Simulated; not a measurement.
# BiSe3: structure types compared, part 4 of 4

Aim: relax 2 candidate structures of BiSe3 by the same steps and rank them by energy.

DFT PBE, scalar-relativistic, plane waves, PAW. The steps go on from the part before.

## Step 8: Full relaxation (candidate B)

The input, input.yaml:

```yaml
crystal:
  lattice:
    - [-2.0014124499, 2.0014124499, 6.5709254485]
    - [2.0014124499, -2.0014124499, 6.5709254485]
    - [2.0014124499, 2.0014124499, -6.5709254485]
  atoms:
    - { symbol: Bi, position: [0.0, 0.0, 0.0] }
    - { symbol: Se, position: [0.5, 0.5, 0.0] }
    - { symbol: Se, position: [0.25, 0.75, 0.5] }
    - { symbol: Se, position: [0.75, 0.25, 0.5] }
basis:
  ecutwfc: 420
kpoints:
  mp_grid: { grid: [16, 16, 16] }
hamiltonian:
  xc: pbe
scf:
  occupations: { method: gaussian, width: 0.1 }
output:
  forces: true
  stress: true
  eigenvalues: true
relax:
  adjacent_minimum: "off"
  f_tol: 0.01
  max_steps: 80
  cell: { stress_tol: 0.05 }
```

Run with:

```
> dft run input.yaml --threads 1 --pin off --max-ram 2560MiB --backend cpu --events-out ev --progress --plain --runs-dir out
```

Output:

```text
Warning: RAYON_NUM_THREADS=1 ignored (pool sized by the plan → 1); use --threads N
basis.fft_grid_basis auto: the FFT boxes are laid along the combinations [[1, 0, 1], [0, 1, 1], [0, 0, 1]] of the cell's own vectors, 4.003, 4.003 and 7.155 Å long. The dense box has 27×27×48 points. Along the cell's own vectors, as sized, it would have 48×48×48, 3.16 times as many. Of the 16 symmetry operations that the crystal satisfies within crystal.symmetry.tolerance (time reversal apart; of a slab, those that keep its plane) the dense box along the cell's own vectors carries 16, and the one as laid loses 12 of those. basis.fft_grid_basis: typed keeps the cell's own vectors: state it where this run's energies or levels are differenced outside the engine with another run's, or held beside a run that keeps those vectors.
Engine: dft, x86_64-unknown-linux-gnu
Pseudopotentials: kind: paw
Pseudopotential: Bi, paw, valence charge 15, recommended cutoff 420 eV (normal), Bi.paw
Pseudopotential: Se, paw, valence charge 16, recommended cutoff 420 eV (normal), Se.paw
Functional definition: PBE
  parameter kappa = 0.804
  parameter beta = 0.06672455060314922
  exchange = pbe_x(kappa = kappa, mu = beta*pi^2/3)
  correlation = pbe_c(beta = beta)
Crystal: 4 atoms, lattice volume = 105.283 Å³
Basis set: ecut = 420 eV, 2057 PW (Γ), FFT grids on a1+a3, a2+a3, a3, exchange–correlation on 54×54×96 points (8 copies of the dense FFT grid, shifted against one another)
Bands: 38, of which v1, the nominal top of the filled ones, is band 32 counted from 1 (31 counted from 0)
Symmetry: 16 space group operations
Space group: I4/mmm (ITA 139), of the structure as read, at distance tolerance 4.7e-5 Å
k-points: 349 of 4096
Non-local potential: Bi, projectors of the file, l = 0: 2, l = 1: 2, l = 2: 2, l = 3: 2
Non-local potential: Se, projectors of the file, l = 0: 2, l = 1: 2, l = 2: 3, l = 3: 1
PAW form: soft (Blöchl's): semilocal exchange-correlation on the pseudo side does not see the compensation charge
PAW one-centre angular grid: Bi, 590 points (default); XC on 64 Gauss nodes
PAW one-centre angular grid: Se, 590 points (default); XC on 64 Gauss nodes
Initial density: superposition of atomic densities (neutral atoms: chi_scale 0, normalization atom), corrected by the library's trained network
Initial wavefunctions: pseudopotential atomic-orbital guess
Functional: x = pbe(κ = 0.804, μ = 0.2195149727645171), c = pbe(β = 0.06672455060314922)
SCF iter   1: F=—  HF=-28803.113831 eV  |F-HF|=—  |Δ(HF+E_count)|=         —  Δρ=2.97e-3  dr2=2.82e-2  ethr=1.77e-3  ⟨swp⟩=7.8  Hψ=54953  notcnv=0
preconditioner: auto → Kerker (q_TF=auto, 2.505 Å⁻¹)  [metal: Δε(μ)=0.005 eV  Ē_g=9.536 eV  σ=0.100 eV  W_gap=0.03  n_scr=32 (ndim 8)  ℏωp=17.4 eV  f_vac=0.000  D(μ)=2.96/eV (n_scr^D=24)]
SCF iter   2: F=—  HF=-28803.109345 eV  |F-HF|=—  |Δ(HF+E_count)|=   4.49e-3  Δρ=1.62e-3  dr2=7.69e-3  ethr=4.48e-5  ⟨swp⟩=1.1  Hψ=16101  notcnv=0
SCF iter   3: F=—  HF=-28803.108160 eV  |F-HF|=—  |Δ(HF+E_count)|=   1.19e-3  Δρ=4.56e-4  dr2=8.28e-4  ethr=1.22e-5  ⟨swp⟩=2.1  Hψ=21799  notcnv=0
SCF iter   4: F=—  HF=-28803.108006 eV  |F-HF|=—  |Δ(HF+E_count)|=   1.54e-4  Δρ=2.55e-4  dr2=1.93e-4  ethr=1.31e-6  ⟨swp⟩=2.9  Hψ=25650  notcnv=0
SCF iter   5: F=—  HF=-28803.107969 eV  |F-HF|=—  |Δ(HF+E_count)|=   3.72e-5  Δρ=9.46e-5  dr2=2.58e-5  ethr=3.06e-7  ⟨swp⟩=2.1  Hψ=16214  notcnv=0
SCF iter   6: F=—  HF=-28803.107966 eV  |F-HF|=—  |Δ(HF+E_count)|=   2.49e-6  Δρ=3.98e-5  dr2=2.37e-6  ethr=4.10e-8  ⟨swp⟩=2.6  Hψ=22647  notcnv=0
SCF iter   7: F=—  HF=-28803.107966 eV  |F-HF|=—  |Δ(HF+E_count)|=   3.36e-7  Δρ=1.59e-5  dr2=5.23e-7  ethr=3.77e-9  ⟨swp⟩=2.0  Hψ=23706  notcnv=0
SCF iter   8: F=-28803.107966 eV  HF=-28803.107966 eV  |F-HF|=2.44e-8  |Δ(HF+E_count)|=   4.46e-8  Δρ=6.05e-6  dr2=4.11e-8  ethr=1.59e-10  ⟨swp⟩=7.6  Hψ=64814  notcnv=0
SCF 1 converged in 8 iterations: F = -28803.107966 eV  dr2 = 4.11e-8
relax step   1: F+E_penalty+E_count = -28803.10796642 eV  Δ(F+E_penalty+E_count) = +0.000e0 eV  max|allowed force component| = 9.758e-19 eV/Å  Δτ_max = 0.0000 Å  P = +0.048 GPa  Ω = 105.283 Å³  (8 SCF iters, dr2 threshold 1.00e-7 eV, accepted)
Crystal: 4 atoms, lattice volume = 106.471 Å³
Basis set: ecut = 420 eV, 2067 PW (Γ), FFT grids on a1+a3, a2+a3, a3, exchange–correlation on 54×54×96 points (8 copies of the dense FFT grid, shifted against one another)
Initial density: handed on by an earlier stage of this run
Initial wavefunctions: those handed on with the density
iter 1 solved again at ethr=1.15e-6 eV; its pass at ethr=3.10e-3 eV (dr2=7.23e-4 eV) is discarded
SCF iter   1: F=—  HF=-28803.110418 eV  |F-HF|=—  |Δ(HF+E_count)|=         —  Δρ=6.33e-4  dr2=7.31e-4  ethr=1.15e-6  ⟨swp⟩=2.4  Hψ=69952  notcnv=0
preconditioner: auto → Kerker (q_TF=auto, 2.500 Å⁻¹)  [metal: Δε(μ)=0.005 eV  Ē_g=9.517 eV  σ=0.100 eV  W_gap=0.03  n_scr=32 (ndim 8)  ℏωp=17.3 eV  f_vac=0.000  D(μ)=2.93/eV (n_scr^D=24)]
SCF iter   2: F=—  HF=-28803.110329 eV  |F-HF|=—  |Δ(HF+E_count)|=   8.86e-5  Δρ=4.01e-4  dr2=2.97e-4  ethr=1.15e-6  ⟨swp⟩=1.0  Hψ=13262  notcnv=0
SCF iter   3: F=—  HF=-28803.110275 eV  |F-HF|=—  |Δ(HF+E_count)|=   5.38e-5  Δρ=9.43e-5  dr2=2.09e-5  ethr=4.71e-7  ⟨swp⟩=2.8  Hψ=20300  notcnv=0
SCF iter   4: F=—  HF=-28803.110273 eV  |F-HF|=—  |Δ(HF+E_count)|=   2.81e-6  Δρ=5.70e-5  dr2=4.49e-6  ethr=3.32e-8  ⟨swp⟩=2.0  Hψ=23981  notcnv=0
SCF iter   5: F=—  HF=-28803.110274 eV  |F-HF|=—  |Δ(HF+E_count)|=   1.01e-6  Δρ=1.82e-5  dr2=6.61e-7  ethr=7.12e-9  ⟨swp⟩=2.0  Hψ=17258  notcnv=0
SCF iter   6: F=-28803.110274 eV  HF=-28803.110274 eV  |F-HF|=2.60e-8  |Δ(HF+E_count)|=   1.90e-7  Δρ=7.09e-6  dr2=9.32e-8  ethr=6.35e-10  ⟨swp⟩=5.3  Hψ=55568  notcnv=0
SCF 2 converged in 6 iterations: F = -28803.110274 eV  dr2 = 9.32e-8
relax step   2: F+E_penalty+E_count = -28803.11027373 eV  Δ(F+E_penalty+E_count) = -2.307e-3 eV  max|allowed force component| = 4.608e-19 eV/Å  Δτ_max = 0.0000 Å  P = -0.008 GPa  Ω = 106.471 Å³  energy of the carried Pulay correction = -1.209e-4 eV  (6 SCF iters, dr2 threshold 4.00e-7 eV, accepted)
Basis set: ecut = 420 eV, 2067 PW (Γ), FFT grids on a1+a3, a2+a3, a3, exchange–correlation on 54×54×100 points (8 copies of the dense FFT grid, shifted against one another)
Initial wavefunctions: pseudopotential atomic-orbital guess (no wavefunctions were taken with the density)
iter 1 solved again at ethr=3.65e-8 eV; its pass at ethr=3.10e-3 eV (dr2=2.30e-5 eV) is discarded
SCF iter   1: F=—  HF=-28803.108725 eV  |F-HF|=—  |Δ(HF+E_count)|=         —  Δρ=3.24e-4  dr2=2.58e-6  ethr=3.65e-8  ⟨swp⟩=3.7  Hψ=92111  notcnv=0
preconditioner: auto → Kerker (q_TF=auto, 2.500 Å⁻¹)  [metal: Δε(μ)=0.006 eV  Ē_g=9.518 eV  σ=0.100 eV  W_gap=0.03  n_scr=32 (ndim 8)  ℏωp=17.3 eV  f_vac=0.000  D(μ)=2.92/eV (n_scr^D=24)]
SCF iter   2: F=—  HF=-28803.109974 eV  |F-HF|=—  |Δ(HF+E_count)|=   1.25e-3  Δρ=1.64e-4  dr2=6.56e-7  ethr=4.10e-9  ⟨swp⟩=2.0  Hψ=17267  notcnv=0
SCF iter   3: F=—  HF=-28803.110392 eV  |F-HF|=—  |Δ(HF+E_count)|=   4.18e-4  Δρ=6.77e-6  dr2=2.52e-8  ethr=1.04e-9  ⟨swp⟩=2.0  Hψ=17311  notcnv=0
SCF iter   4: F=—  HF=-28803.110392 eV  |F-HF|=—  |Δ(HF+E_count)|=   5.99e-7  Δρ=1.81e-6  dr2=8.99e-9  ethr=4.01e-11  ⟨swp⟩=2.0  Hψ=21349  notcnv=0
SCF iter   5: F=—  HF=-28803.110392 eV  |F-HF|=—  |Δ(HF+E_count)|=   6.27e-9  Δρ=9.29e-7  dr2=2.90e-9  ethr=1.43e-11  ⟨swp⟩=2.1  Hψ=18224  notcnv=0
SCF iter   6: F=—  HF=-28803.110392 eV  |F-HF|=—  |Δ(HF+E_count)|=  5.31e-10  Δρ=3.27e-7  dr2=1.42e-10  ethr=4.60e-12  ⟨swp⟩=2.0  Hψ=21453  notcnv=0
SCF iter   7: F=-28803.110392 eV  HF=-28803.110392 eV  |F-HF|=3.64e-12  |Δ(HF+E_count)|=  1.49e-10  Δρ=5.83e-8  dr2=4.60e-12  ethr=1.00e-12  ⟨swp⟩=5.9  Hψ=51709  notcnv=0
SCF 3 converged in 7 iterations: F = -28803.110392 eV  dr2 = 4.60e-12
relax step   3: F+E_penalty+E_count = -28803.11039227 eV  Δ(F+E_penalty+E_count) = -1.185e-4 eV  max|allowed force component| = 2.439e-19 eV/Å  Δτ_max = 0.0000 Å  P = -0.009 GPa  Ω = 106.471 Å³  stress off target by 2.56e-2 GPa  SCF on the basis re-selected at this cell (its energy is not comparable with the rows above)  (7 SCF iters)
basis re-selected at this cell: Δ(F+E_penalty+E_count) = -1.185e-4 eV, ΔP = -0.001 GPa vs the last step (what re-selecting the basis moved, of the pressure what is left beyond the Pulay correction that the steps carried, after the strain that the cell walked since its last selection, with what the two solves' SCF thresholds leave and, on support functions, any second-order correction that the steps lacked; it is no measure of the basis error at this ecutwfc). The dense FFT grid was sized anew with the basis: this SCF ran on 27×27×50 points, the steps before it on 27×27×48, so part of this shift can come from that change (see relax.cell in the input reference). This SCF's stress stands 2.56e-2 GPa from its target on what of the cell is left free (relax.cell.stress_tol is 5.00e-2 GPa) and its largest allowed force component is 2.44e-19 eV/Å (relax.f_tol is 1.00e-2 eV/Å): within both
SCF converged after 7 iterations
Free energy (F): -28803.110392 eV
Harris-Foulkes:  -28803.110392 eV  (|F-HF|=3.64e-12)
Internal energy: -28803.095805 eV  (E = F + TS)
E sigma→0 (E₀):  -28803.103099 eV
Entropy (-TS):   -0.014587 eV (-3.647 meV/atom)
Fermi energy:    9.061655 eV
--- Per-component energies (eV) ---
  E_band       = -1242.606932
  E_kinetic    = 651.749748
  E_local      = -8636.143157  (includes V_loc(G=0)·N_el)
  E_nonlocal   = -1222.590670
  E_hartree    = 4016.645270
  E_xc         = -461.970565
  E_vxc        = -436.019903  (∫ρ·V_xc dr)
  E_paw        = -16398.549007  (= ΣΔE_a)
  E_vpaw       = 367.108697  (= ΣTr[D̂ρ^β])
  E_aug_tail   = -0.002194  (compensation charges beyond the density's cutoff)
  E_ewald      = -6752.235230
  E_smearing   = -0.014587  (= −TS)
  E_closure    = 0.000000  (closes the sum)
  Σ components = -28803.110392   (vs F -28803.110392, Δ=0.00e0)
--- Forces (eV/Å), atoms counted from 1 ---
  atom   1  Bi     0.00000000     0.00000000    -0.00000000
  atom   2  Se    -0.00000000     0.00000000    -0.00000000
  atom   3  Se     0.00000000     0.00000000     0.00000000
  atom   4  Se     0.00000000     0.00000000     0.00000000
  max |Σ_I F_I| component: 7.59e-19 eV/Å
--- Stress (GPa, compression-positive) ---
       -0.025605      -0.000000      -0.000000
       -0.000000      -0.025605      -0.000000
       -0.000000       0.000000       0.023698
  P = ⅓ Tr σ = -0.0092 GPa (-0.092 kbar)
--- Band table (eV; the first three rows and the last of 349) ---
  k-point 0: bands = ["-38.9890", "-38.9790", "-38.9662", "-38.9521", "-38.8242", "-38.8242", "-38.8184", "-38.8184", "-38.7816", "-38.7783", "-38.7756", "-38.7649", "-38.6652", "-38.6652", "-38.6328", "-14.6817", "-14.6741", "-14.6645", "-14.6273", "-14.6273", "-5.9219", "-5.0971", "-1.1324", "0.3755", "3.7860", "5.1416", "5.1416", "5.3654", "5.3654", "8.0650", "9.2515", "10.6306", "11.6694", "11.6694", "13.4215", "13.7578", "13.7578", "14.3643"]
  k-point 1: bands = ["-38.9883", "-38.9788", "-38.9664", "-38.9528", "-38.8242", "-38.8240", "-38.8186", "-38.8183", "-38.7816", "-38.7780", "-38.7756", "-38.7652", "-38.6652", "-38.6652", "-38.6328", "-14.6796", "-14.6725", "-14.6664", "-14.6277", "-14.6276", "-5.8596", "-5.0420", "-1.2611", "0.1414", "3.8554", "5.0115", "5.2540", "5.5365", "5.6245", "8.0980", "9.2114", "10.5919", "11.0747", "11.7132", "12.9493", "13.3788", "14.0489", "14.4862"]
  k-point 2: bands = ["-38.9863", "-38.9780", "-38.9671", "-38.9548", "-38.8243", "-38.8233", "-38.8193", "-38.8183", "-38.7815", "-38.7773", "-38.7755", "-38.7659", "-38.6652", "-38.6652", "-38.6328", "-14.6735", "-14.6722", "-14.6675", "-14.6288", "-14.6286", "-5.6741", "-4.8793", "-1.5890", "-0.3858", "4.0619", "4.6724", "4.9638", "6.3404", "6.5229", "8.1821", "9.0748", "9.7552", "10.4440", "11.3379", "11.8407", "13.4549", "14.7235", "14.7415"]
  k-point 348: bands = ["-38.9890", "-38.9790", "-38.9662", "-38.9521", "-38.8242", "-38.8242", "-38.8184", "-38.8184", "-38.7816", "-38.7783", "-38.7756", "-38.7649", "-38.6652", "-38.6652", "-38.6328", "-14.6817", "-14.6741", "-14.6646", "-14.6273", "-14.6273", "-5.6939", "-5.3893", "-1.1329", "0.3512", "4.9000", "4.9000", "5.4731", "5.6558", "5.6558", "5.6916", "9.3785", "10.5576", "11.7043", "11.7043", "12.8572", "13.5746", "13.7562", "13.7562"]
--- Relaxed structure (2 steps of the walk, 2 accepted, 1 SCFs on fresh bases) ---
  F+E_penalty+E_count = -28803.11039227 eV   max|allowed force component| = 2.439e-19 eV/Å   (the final SCF, on the basis selected at the relaxed cell)
  cell:  # Å, volume = 106.4708 Å³
    - [-1.9987369988535142, 1.9987369988535142, 6.662836107875604]
    - [1.9987369988535142, -1.9987369988535142, 6.662836107875604]
    - [1.9987369988535142, 1.9987369988535142, -6.662836107875604]
  atoms:
    - { symbol: Bi, position: [4.811426911238168e-35, -3.758927274405942e-36, 4.435534183797782e-35] }
    - { symbol: Se, position: [0.5, 0.5, 2.029820728178646e-35] }
    - { symbol: Se, position: [0.25, 0.7500000000000001, 0.5000000000000001] }
    - { symbol: Se, position: [0.7500000000000001, 0.25, 0.5000000000000001] }
```

Wall time 2.6 min (1 thread of Intel Xeon 6975P-C (Granite Rapids), shared host); peak memory 1.1 GiB.

Step by step:

```
step  energy from step 1 (eV/cell)  largest force component (eV/Å)  pressure (GPa)  volume (Å³)
   1                        0.0000                          0.0000            0.05       105.28
   2                       -0.0023                          0.0000           -0.01       106.47
   3                       -0.0024                          0.0000           -0.01       106.47
```

Step 1 is the start. Step 3 repeats the geometry before it on a plane-wave basis chosen anew for that cell, so its energy need not be comparable with the rows above.

Lengths and angles in the start's conventional setting:

|  | before | after | change |
| --- | --- | --- | --- |
| a (Å) | 4.003 | 3.997 | -0.1 % |
| b (Å) | 4.003 | 3.997 | -0.1 % |
| c (Å) | 13.142 | 13.326 | +1.4 % |
| volume (Å³/atom) | 26.32 | 26.62 | +1.1 % |
| shortest distance (Å) | 2.830 | 2.827 | -0.1 % |
| space group (0.01 Å) | I4/mmm | I4/mmm | same |

The run keeps the 16 symmetry operations of the start, so it could not have lowered the symmetry.

## Step 9: Changing settings: ecutwfc 44.1 Ry, xc rpbe

The input, input.yaml:

```yaml
crystal:
  lattice:
    - [-1.9987369989, 1.9987369989, 6.6628361079]
    - [1.9987369989, -1.9987369989, 6.6628361079]
    - [1.9987369989, 1.9987369989, -6.6628361079]
  atoms:
    - { symbol: Bi, position: [0.0, 0.0, 0.0] }
    - { symbol: Se, position: [0.5, 0.5, 0.0] }
    - { symbol: Se, position: [0.25, 0.75, 0.5] }
    - { symbol: Se, position: [0.75, 0.25, 0.5] }
basis:
  ecutwfc: "44.1 Ry"
kpoints:
  mp_grid: { grid: [16, 16, 16] }
hamiltonian:
  xc: rpbe
scf:
  occupations: { method: gaussian, width: 0.1 }
output:
  forces: true
  eigenvalues: true
  stress: true
```

Run with:

```
> dft run input.yaml --threads 1 --pin off --max-ram 2560MiB --backend cpu --events-out ev --progress --plain --runs-dir out
```

Output, cut to the lines that bear on the results:

```text
Warning: RAYON_NUM_THREADS=1 ignored (pool sized by the plan → 1); use --threads N
[...]
Pseudopotentials: kind: paw
Pseudopotential: Bi, paw, valence charge 15, recommended cutoff 420 eV (normal), Bi.paw
Pseudopotential: Se, paw, valence charge 16, recommended cutoff 420 eV (normal), Se.paw
Functional definition: RPBE
[...]
Crystal: 4 atoms, lattice volume = 106.471 Å³
[...]
--- Forces (eV/Å), atoms counted from 1 ---
  atom   1  Bi    -0.00000000    -0.00000000    -0.00000000
  atom   2  Se     0.00000000     0.00000000     0.00000000
  atom   3  Se    -0.00000000    -0.00000000     0.00000000
  atom   4  Se     0.00000000    -0.00000000     0.00000000
[...]
--- Stress (GPa, compression-positive) ---
        1.794091       0.000000       0.000000
        0.000000       1.794091       0.000000
       -0.000000      -0.000000       1.350773
  P = ⅓ Tr σ = 1.6463 GPa (16.463 kbar)
--- Band table (eV; the first three rows and the last of 349) ---
[...]
```

Wall time 73 s (1 thread of Intel Xeon 6975P-C (Granite Rapids), shared host); peak memory 1.6 GiB.

```tsv
run	ending	energy change	pressure (GPa)	gap (eV)	force (eV/Å)	cycles	time
step 8	converged	-	0.0	0.00	0.00	-	2.6 min
variant	converged	not comparable	1.6	0.00	0.00	8	73 s
```

A change of functional puts the total energy on another scale; the pressure goes from 0.0 to 1.6 GPa. The cutoff changed too.

## Step 10: Results

The summary covers parts 1 to 4.

Formation energies count from the elements, computed with the same settings in runs not shown here.

```
candidate                                 start  space group at the end  atoms  volume (Å³/atom)  energy above the lowest (meV/atom)  gap on the mesh (eV)  formation energy (eV/atom)
        B  TiAl3 (D0_22) type (I4/mmm, No. 139)                  I4/mmm      4             26.62                                 0.0                  0.00                      +0.171
        A            ReO3 type (Pm-3m, No. 221)                   Pm-3m      4             43.38                               469.0                  0.00                      +0.640
```

What this shows: The lowest is B, in I4/mmm; A follows 469 meV/atom higher. Other structures, not tried here, may lie lower. The lowest formation energy here, +0.17 eV/atom, is positive, so the elements lie lower than the structures tried; another structure of the compound can lie lower. Spin-orbit coupling is left out for Bi. Spin polarisation is off in the runs that give these values; a magnetic solution could lie lower.
